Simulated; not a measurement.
# C6H15BO3: the cost of one run

Method: DFT PBE+D3(BJ), Gaussian basis def2-SVP, and further levels as typed in the inputs.

**1. The starting structure**

Bond lengths (14 of 24 bonds, heavy atoms first): C1–C2 1.521 Å, C2–O3 1.409 Å, O3–B4 1.474 Å, B4–O5 1.475 Å, O5–C6 1.410 Å, C6–C7 1.521 Å, B4–O8 1.475 Å, O8–C9 1.410 Å, C9–C10 1.521 Å, C1–H11 1.111 Å, C1–H12 1.111 Å, C1–H13 1.111 Å, C2–H14 1.116 Å, C2–H15 1.116 Å. Angles (14 of 42 angles, heavy atoms first): C1–C2–O3 109.0°, C2–O3–B4 108.8°, O3–B4–O5 119.6°, O3–B4–O8 119.6°, O5–B4–O8 120.2°, B4–O5–C6 109.3°, O5–C6–C7 109.0°, B4–O8–C9 109.3°, O8–C9–C10 109.0°, C1–C2–H14 107.8°, C1–C2–H15 107.8°, O3–C2–H14 111.2°, O3–C2–H15 111.2°, C2–C1–H11 110.0°.

Coordinates:

```xyz
25

C     1.2340    3.5298   -0.3306
C     0.6992    2.3301    0.4367
O     0.5016    1.2618   -0.4613
B    -0.0165    0.1022    0.2867
O    -1.4668   -0.0242    0.5238
C    -2.0614   -0.6899   -0.5671
C    -3.5697   -0.7125   -0.3697
O     0.9264   -0.8214    0.9454
C     1.3214   -1.8166    0.0288
C     2.3805   -2.6944    0.6784
H     2.2005    3.2722   -0.8135
H     1.3947    4.3802    0.3653
H     0.5064    3.8364   -1.1119
H     1.4477    2.0645    1.2209
H    -0.2600    2.6333    0.9201
H    -1.7122   -1.7448   -0.6300
H    -1.8530   -0.1659   -1.5307
H    -3.8222   -1.2453    0.5717
H    -3.9617    0.3255   -0.3175
H    -4.0527   -1.2373   -1.2210
H     0.4630   -2.4694   -0.2469
H     1.7677   -1.3719   -0.8930
H     1.9690   -3.1743    1.5917
H     3.2644   -2.0815    0.9554
H     2.6999   -3.4865   -0.0315
```

**2. Relaxing the atoms: C6H15BO3**

input.yaml

```yaml
relax:
  f_tol: 0.01
  max_steps: 200
crystal:
  periodic: [false, false, false]
  atoms:
    - { symbol: C, position_ang: [1.233985, 3.529829, -0.330621] }
    - { symbol: C, position_ang: [0.699194, 2.330069, 0.436733] }
    - { symbol: O, position_ang: [0.501566, 1.261843, -0.461326] }
    - { symbol: B, position_ang: [-0.016466, 0.102161, 0.286673] }
    - { symbol: O, position_ang: [-1.466845, -0.024195, 0.523801] }
    - { symbol: C, position_ang: [-2.061429, -0.689861, -0.567096] }
    - { symbol: C, position_ang: [-3.569679, -0.7125, -0.369708] }
    - { symbol: O, position_ang: [0.926417, -0.821365, 0.945356] }
    - { symbol: C, position_ang: [1.321367, -1.816634, 0.028757] }
    - { symbol: C, position_ang: [2.380494, -2.694441, 0.67837] }
    - { symbol: H, position_ang: [2.200513, 3.272152, -0.813549] }
    - { symbol: H, position_ang: [1.394667, 4.380239, 0.365299] }
    - { symbol: H, position_ang: [0.50644, 3.836431, -1.111945] }
    - { symbol: H, position_ang: [1.44765, 2.06451, 1.220929] }
    - { symbol: H, position_ang: [-0.259991, 2.633307, 0.920141] }
    - { symbol: H, position_ang: [-1.712217, -1.744848, -0.630032] }
    - { symbol: H, position_ang: [-1.852977, -0.165944, -1.530746] }
    - { symbol: H, position_ang: [-3.822195, -1.24529, 0.571671] }
    - { symbol: H, position_ang: [-3.961731, 0.325463, -0.31745] }
    - { symbol: H, position_ang: [-4.052709, -1.237306, -1.220959] }
    - { symbol: H, position_ang: [0.462967, -2.469376, -0.246893] }
    - { symbol: H, position_ang: [1.767653, -1.371935, -0.893] }
    - { symbol: H, position_ang: [1.96901, -3.174282, 1.591747] }
    - { symbol: H, position_ang: [3.264446, -2.081503, 0.955389] }
    - { symbol: H, position_ang: [2.69987, -3.486521, -0.031543] }
basis:
  gaussian: { orbitals: def2-SVP }
hamiltonian:
  xc: pbe
  dispersion: d3bj
```

Command:

```
$ dft run input.yaml --threads 2 --pin off --max-ram 6144MiB --backend cpu --events-out ev --progress --plain --runs-dir out
```

What time and memory should one allow on 2 threads of Arm Neoverse V1, shared host?

About 3.8 min, with a peak of 0.35 GiB.
